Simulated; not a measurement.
**H2O3 (SMILES OOO) at BHLYP/STO-3G**

What is the electronic atomisation energy of H2O3 at BHLYP/STO-3G? 

The results are computed with an electronic-structure code.

27 further runs of the same task are left out: 2 that didn't finish, 25 set aside as unsound or not needed.

## 1. Starting point

H2O3: 5 atoms, total charge 0, spin state singlet. SMILES: `OOO`. The shape is that of a PBE0-D4/def2-TZVP optimisation. This is a higher conformer, about 11 kJ/mol above the lowest found by a separate search.

Bond lengths: O1–O2 1.403 Å, O2–O3 1.403 Å, O1–H4 0.968 Å, O3–H5 0.968 Å. Angles: O1–O2–O3 108.0°, O2–O1–H4 102.8°, O2–O3–H5 102.8°.

## 2. The energy at BHLYP/STO-3G

Contents of molecule.yaml:

```yaml
crystal:
  periodic: [false, false, false]
  atoms:
    - {symbol: O, position_ang: [-0.968320, -0.699970, -0.146130]}
    - {symbol: O, position_ang: [-0.133650, -0.043580, 0.770240]}
    - {symbol: O, position_ang: [1.173090, -0.066850, 0.261080]}
    - {symbol: H, position_ang: [-1.310410, 0.028200, -0.685190]}
    - {symbol: H, position_ang: [1.239280, 0.782200, -0.199990]}
basis:
  gaussian:
    orbitals: STO-3G
total_charge: 0
hamiltonian:
  xc: {name: BHLYP}
accuracy: high
```

Started as:

```console
dft run molecule.yaml --threads 1 --pin off --max-ram 3480MiB --events-out events.jsonl --progress --plain --runs-dir runs
```

The program printed:

```text
Warning: RAYON_NUM_THREADS=1 ignored (pool sized by the plan → 1); use --threads N
Functional definition: BHLYP
  name "BHLYP"
  parameter a = 0.5
  exchange = (1 - a)*b88_x + a*exact_x
  correlation = lyp_c
297 factors; integrals over basis functions are off by at most 4.4e-8 eV
mean field evaluation 1: about -6081.0760 eV, gradient 1.5e1 eV
mean field evaluation 2: about -6081.6027 eV, gradient 8.7e0 eV
mean field evaluation 4: about -6081.8162 eV, gradient 1.3e-1 eV
mean field evaluation 8: about -6081.9105 eV, gradient 5.3e-3 eV
mean field evaluation 16: about -6081.9105 eV, gradient 1.1e-7 eV
mean field -6081.91052496 eV, -223.5060893251 hartree, gradient 2.1e-8 eV, S^2 0.000000; 0 other end points of the search recorded, 0 dependent functions left out
reference -6081.91054009 eV, -223.5060898813 hartree; 13, 13 occupied and 4, 4 virtual orbitals, 297 factors
Total energy: -6081.91054009 eV, -223.5060898813 hartree
```

It took 1 s on 1 thread of Arm Neoverse V1, shared host.

## 3. The H atom at the same level

Contents of job.yaml:

```yaml
crystal:
  periodic: [false, false, false]
  atoms:
    - symbol: H
      position_ang: [0.000000, 0.000000, 0.000000]
basis:
  gaussian:
    orbitals: STO-3G
magnetization:
  spin_polarized: true
  initial_magnetization: 1
hamiltonian:
  xc: {name: BHLYP}
accuracy: high
```

Run the same way, it converges to -0.46466 Eh (log not shown).

## 4. The O atom, same level

Contents of run.yaml:

```yaml
crystal:
  periodic: [false, false, false]
  atoms:
    - symbol: O
      position_ang: [0.000000, 0.000000, 0.000000]
basis:
  gaussian:
    orbitals: STO-3G
magnetization:
  spin_polarized: true
  initial_magnetization: 2
hamiltonian:
  xc: {name: BHLYP}
accuracy: high
```

Run the same way, it converges to -74.03523 Eh (log not shown).

## 5. Outcome

At BHLYP/STO-3G:

| quantity | value |
| --- | --- |
| molecule: total energy | -223.50609 Eh |
| H atom: total energy | -0.46466 Eh |
| H atom: ⟨S²⟩ | 0.750 |
| O atom: total energy | -74.03523 Eh |
| O atom: ⟨S²⟩ | 2.000 |
| electronic atomisation energy | 12.819 eV |

In words: Taking the molecule apart into free atoms costs 12.82 eV (296 kcal/mol), before zero-point energy and without spin-orbit coupling. In a minimal basis such a difference can be off by several eV, whatever the method.
